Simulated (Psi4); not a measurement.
# HSE06/cc-pVDZ run of C2H2BrF3 (SMILES FC(F)(F)CBr)

Aim: the energy change on altering one bond length of C2H2BrF3 at HSE06/cc-pVDZ, from 2 runs. The job is set up through a Python script.

The results are computed with Psi4 1.11.

1 further run of the same task is left out (set aside as unsound or not needed).

**1. Starting point**

C2H2BrF3 has 8 atoms, charge 0, and is taken as a singlet. SMILES: `FC(F)(F)CBr`. The coordinates come from a PBE0-D4/def2-TZVP relaxation.

Bond lengths: F1–C2 1.332 Å, C2–F3 1.332 Å, C2–F4 1.342 Å, C2–C5 1.510 Å, C5–Br6 1.922 Å, C5–H7 1.087 Å, C5–H8 1.087 Å. Some angles: F1–C2–F3 108.0°, F1–C2–F4 107.6°, F1–C2–C5 112.4°, F3–C2–F4 107.6°, F3–C2–C5 112.5°, F4–C2–C5 108.5°, C2–C5–Br6 112.4°, C2–C5–H7 108.9°, C2–C5–H8 108.9°, Br6–C5–H7 108.2°.

**2. Energy and gradient at HSE06/cc-pVDZ**

Input file c2h2brf3.xyz:

```xyz
8
C2H2BrF3
F     -0.617610    -1.087860     1.204820
C      0.254000    -0.649530     0.298010
F      1.413410    -0.426740     0.914470
F      0.449540    -1.639120    -0.587500
C     -0.248100     0.566100    -0.443520
Br    -0.560950     2.058650     0.726410
H     -1.186080     0.316740    -0.933490
H      0.495780     0.861790    -1.179220
```

Input file calc.py:

```python
import psi4

psi4.set_memory('1600 MB')
psi4.set_num_threads(1)
psi4.set_output_file('psi4.out', False)

with open('c2h2brf3.xyz') as f:
    atoms = ''.join(f.readlines()[2:])
m = psi4.geometry('0 1\n' + atoms + 'symmetry c1\nno_reorient\nno_com')

options = {'basis': 'cc-pVDZ', 'reference': 'rks', 'puream': True, 'e_convergence': 1e-09, 'd_convergence': 1e-08, 'scf_type': 'pk', 'dft_radial_points': 99, 'dft_spherical_points': 590}
psi4.set_options(options)

E, wfn = psi4.gradient("hse06", molecule=m, return_wfn=True)
psi4.oeprop(wfn, "QUADRUPOLE", "MULLIKEN_CHARGES", "WIBERG_LOWDIN_INDICES", title="HSE06")
print('gradient / Eh bohr^-1')
print(E.np.round(6))
print(f'energy = {wfn.energy():.10f} Eh')
for k, v in sorted(psi4.core.scalar_variables().items()):
    print(f'{k:45s} {v:18.10f}')
```

Run with:

```bash
python calc.py
```

psi4.out, cut to the lines that bear on the results:

```text
[...]
  Running in c1 symmetry.
[...]
  Nuclear repulsion =  449.795899933837575
[...]
  Multiplicity = 1
[...]
  Nalpha       = 38
  Nbeta        = 38
[...]
    Number of basis functions: 107
[...]
   @RKS iter   1: -2950.24727205304771   -1.37410e+00   6.92173e-03 ADIIS/DIIS
[...]
   @RKS iter  12: -2950.44811957424008    3.54703e-11   1.80478e-09 DIIS
[...]
  @RKS Final Energy: -2950.44811957424008
   => Energetics <=
    Nuclear Repulsion Energy =            449.7958999338375747
    One-Electron Energy =               -4999.2330767007088070
    Two-Electron Energy =                1701.1592320233776263
    DFT Exchange-Correlation Energy =    -102.1701748307463617
    Empirical Dispersion Energy =           0.0000000000000000
    VV10 Nonlocal Energy =                  0.0000000000000000
    Total Energy =                      -2950.4481195742396267
[...]
  -Total Gradient:
     Atom            X                  Y                   Z
    ------   -----------------  -----------------  -----------------
       1        0.003055978928     0.000955692438    -0.002963014648
       2        0.000773951884    -0.001600734118     0.001551238041
       3       -0.003701788604    -0.001243812483    -0.001986674880
       4       -0.000423001256     0.002736788709     0.003169013227
       5       -0.001535209038     0.002405055232    -0.005121658591
       6        0.000647237482    -0.002829078270    -0.001936185369
       7        0.005167340977     0.001262632238     0.002993362890
       8       -0.003972841598    -0.001705135971     0.004311231368
[...]
 Multipole Moments:
 ------------------------------------------------------------------------------------
     Multipole            Electronic (a.u.)      Nuclear  (a.u.)        Total (a.u.)
 ------------------------------------------------------------------------------------
 L = 1.  Multiply by 2.5417464519 to convert [e a0] to [Debye]
 Dipole X            :         17.0076483          -17.1588833           -0.1512350
 Dipole Y            :        -83.6305817           83.8041002            0.1735186
 Dipole Z            :        -69.1073548           68.4547431           -0.6526117
 Magnitude           :                                                    0.6920136
 L = 2.  Multiply by 1.3450342976 to convert [e a0^2] to [Debye ang]
 Quadrupole XX       :       -164.3796840          130.8923039          -33.4873801
 Quadrupole XY       :        172.6179143         -172.1689253            0.4489891
[...]
  Mulliken Charges: (a.u.)
   Center  Symbol    Alpha    Beta     Spin     Total
       1     F     4.57735  4.57735  0.00000 -0.15471
       2     C     2.75983  2.75983  0.00000  0.48034
       3     F     4.57728  4.57728  0.00000 -0.15455
       4     F     4.58555  4.58555  0.00000 -0.17110
       5     C     3.08726  3.08726  0.00000 -0.17453
       6    BR    17.52529 17.52529  0.00000 -0.05059
       7     H     0.44371  0.44371  0.00000  0.11258
       8     H     0.44372  0.44372  0.00000  0.11255
   Total alpha = 38.00000, Total beta = 38.00000, Total charge =  0.00000
[...]
```

On the terminal:

```text
gradient / Eh bohr^-1
[[ 0.003056  0.000956 -0.002963]
 [ 0.000774 -0.001601  0.001551]
 [-0.003702 -0.001244 -0.001987]
 [-0.000423  0.002737  0.003169]
 [-0.001535  0.002405 -0.005122]
 [ 0.000647 -0.002829 -0.001936]
 [ 0.005167  0.001263  0.002993]
 [-0.003973 -0.001705  0.004311]]
energy = -2950.4481195742 Eh
CURRENT ENERGY                                  -2950.4481195742
CURRENT REFERENCE ENERGY                        -2950.4481195742
DD SOLVATION ENERGY                                 0.0000000000
DFT FUNCTIONAL TOTAL ENERGY                     -2950.4481195742
DFT TOTAL ENERGY                                -2950.4481195742
DFT VV10 ENERGY                                     0.0000000000
DFT XC ENERGY                                    -102.1701748307
GRID ELECTRONS ALPHA                               38.0000002785
GRID ELECTRONS BETA                                38.0000002785
GRID ELECTRONS TOTAL                               76.0000005571
NUCLEAR REPULSION ENERGY                          449.7958999338
ONE-ELECTRON ENERGY                             -4999.2330767007
PCM POLARIZATION ENERGY                             0.0000000000
PE ENERGY                                           0.0000000000
SCF ITERATION ENERGY                            -2950.4481195742
SCF ITERATIONS                                     12.0000000000
SCF TOTAL ENERGY                                -2950.4481195742
TWO-ELECTRON ENERGY                              1701.1592320234
XC GRID RADIAL POINTS                              99.0000000000
XC GRID SPHERICAL POINTS                          590.0000000000
XC GRID TOTAL POINTS                           437439.0000000000
```

Wall time 3.9 min (1 thread of Intel Xeon 6975P-C (Granite Rapids), shared host); peak memory 0.96 GiB.

**3. The distorted shape: the energy at HSE06/cc-pVDZ**

Input file run.py:

```python
import psi4

psi4.set_memory('1600 MB')
psi4.set_num_threads(1)
psi4.set_output_file('c2h2brf3.out', False)

geom = psi4.geometry("""
0 1
F
C 1 1.331969
F 2 1.331875 1 108.03382
F 2 1.342256 3 107.56938 1 -115.85285
C 2 1.509877 3 112.46515 1 124.6811
Br 5 2.8831 2 112.35809 3 -60.92688
H 5 1.087225 2 108.87871 3 179.25938
H 5 1.087219 7 110.3471 2 119.45664
symmetry c1
""")

options = {'basis': 'cc-pVDZ', 'puream': True, 'e_convergence': 1e-09, 'd_convergence': 1e-08, 'scf_type': 'pk', 'dft_radial_points': 99, 'dft_spherical_points': 590}
psi4.set_options(options)

result, w = psi4.energy('hse06', molecule=geom, return_wfn=True)
psi4.oeprop(w, 'MULLIKEN_CHARGES', 'MAYER_INDICES', 'QUADRUPOLE', title='HSE06')
print(f'total energy {result:.8f} hartree = {result * 27.211386:.5f} eV')
```

Run with:

```bash
python run.py
```

c2h2brf3.out, cut to the lines that bear on the results:

```text
[...]
  Running in c1 symmetry.
[...]
  Nuclear repulsion =  390.754816312939511
[...]
  Multiplicity = 1
[...]
  Nalpha       = 38
  Nbeta        = 38
[...]
    Number of basis functions: 107
[...]
   @RKS iter   1: -2950.15072194586992   -1.71326e+00   6.75174e-03 ADIIS/DIIS
[...]
   @RKS iter  12: -2950.35178117617806    0.00000e+00   4.87405e-09 DIIS
[...]
  @RKS Final Energy: -2950.35178117617806
   => Energetics <=
    Nuclear Repulsion Energy =            390.7548163129395107
    One-Electron Energy =               -4881.0563452822543695
    Two-Electron Energy =                1641.9882977865720477
    DFT Exchange-Correlation Energy =    -102.0385499934348132
    Empirical Dispersion Energy =           0.0000000000000000
    VV10 Nonlocal Energy =                  0.0000000000000000
    Total Energy =                      -2950.3517811761780649
[...]
 Multipole Moments:
 ------------------------------------------------------------------------------------
     Multipole            Electronic (a.u.)      Nuclear  (a.u.)        Total (a.u.)
 ------------------------------------------------------------------------------------
 L = 1.  Multiply by 2.5417464519 to convert [e a0] to [Debye]
 Dipole X            :        -10.9754207           11.5425907            0.5671700
 Dipole Y            :         -3.3107895            4.0731133            0.7623238
 Dipole Z            :         -2.3652014            2.9147463            0.5495449
 Magnitude           :                                                    1.0976425
 L = 2.  Multiply by 1.3450342976 to convert [e a0^2] to [Debye ang]
 Quadrupole XX       :      -1062.8289798         1026.9964958          -35.8324839
 Quadrupole XY       :        -64.9063511           66.6461771            1.7398260
[...]
  Mulliken Charges: (a.u.)
   Center  Symbol    Alpha    Beta     Spin     Total
       1     F     4.57413  4.57413  0.00000 -0.14826
       2     C     2.77069  2.77069  0.00000  0.45862
       3     F     4.57405  4.57405  0.00000 -0.14810
       4     F     4.57761  4.57761  0.00000 -0.15522
       5     C     3.03586  3.03586  0.00000 -0.07172
       6    BR    17.58704 17.58704  0.00000 -0.17409
       7     H     0.44030  0.44030  0.00000  0.11940
       8     H     0.44031  0.44031  0.00000  0.11937
   Total alpha = 38.00000, Total beta = 38.00000, Total charge = -0.00000
[...]
```

The script printed:

```text
total energy -2950.35178118 hartree = -80283.16115 eV
```

It took 79 s on 1 thread of Intel Xeon 6975P-C (Granite Rapids), shared host; peak memory 0.95 GiB.

**4. Results**

Level: HSE06/cc-pVDZ.

| quantity | value |
| --- | --- |
| first shape: total energy | -2950.44812 Eh |
| first shape: dipole moment | 1.76 D |
| first shape: HOMO energy | -7.95 eV |
| first shape: LUMO energy | -0.65 eV |
| first shape: HOMO–LUMO gap | 7.30 eV |
| first shape: largest force on an atom | 0.314 eV/Å |
| distorted shape: total energy | -2950.35178 Eh |
| distorted shape: dipole moment | 2.79 D |
| distorted shape: HOMO energy | -7.64 eV |
| distorted shape: LUMO energy | -5.40 eV |
| distorted shape: HOMO–LUMO gap | 2.24 eV |
| energy change with the C5–Br6 bond stretched from 1.922 to 2.883 Å | 2.622 eV |

In words: One bond (distorted shape) is far stretched, which a spin-restricted single reference describes badly; a broken-symmetry solution may lie lower. With the C5–Br6 bond stretched from 1.922 to 2.883 Å the energy rises by 2.62 eV (60 kcal/mol). The first shape isn't relaxed at this level, so the change isn't measured from a minimum. A restricted reference can't describe the breaking bond well at this length. The largest force (first shape) is 0.31 eV/Å: the shape isn't a stationary point for this species at this level. Mulliken charges (first shape) run from -0.17 on C5 to +0.48 on C2; they depend strongly on the basis. Mulliken charges (distorted shape) run from -0.17 on Br6 to +0.46 on C2.
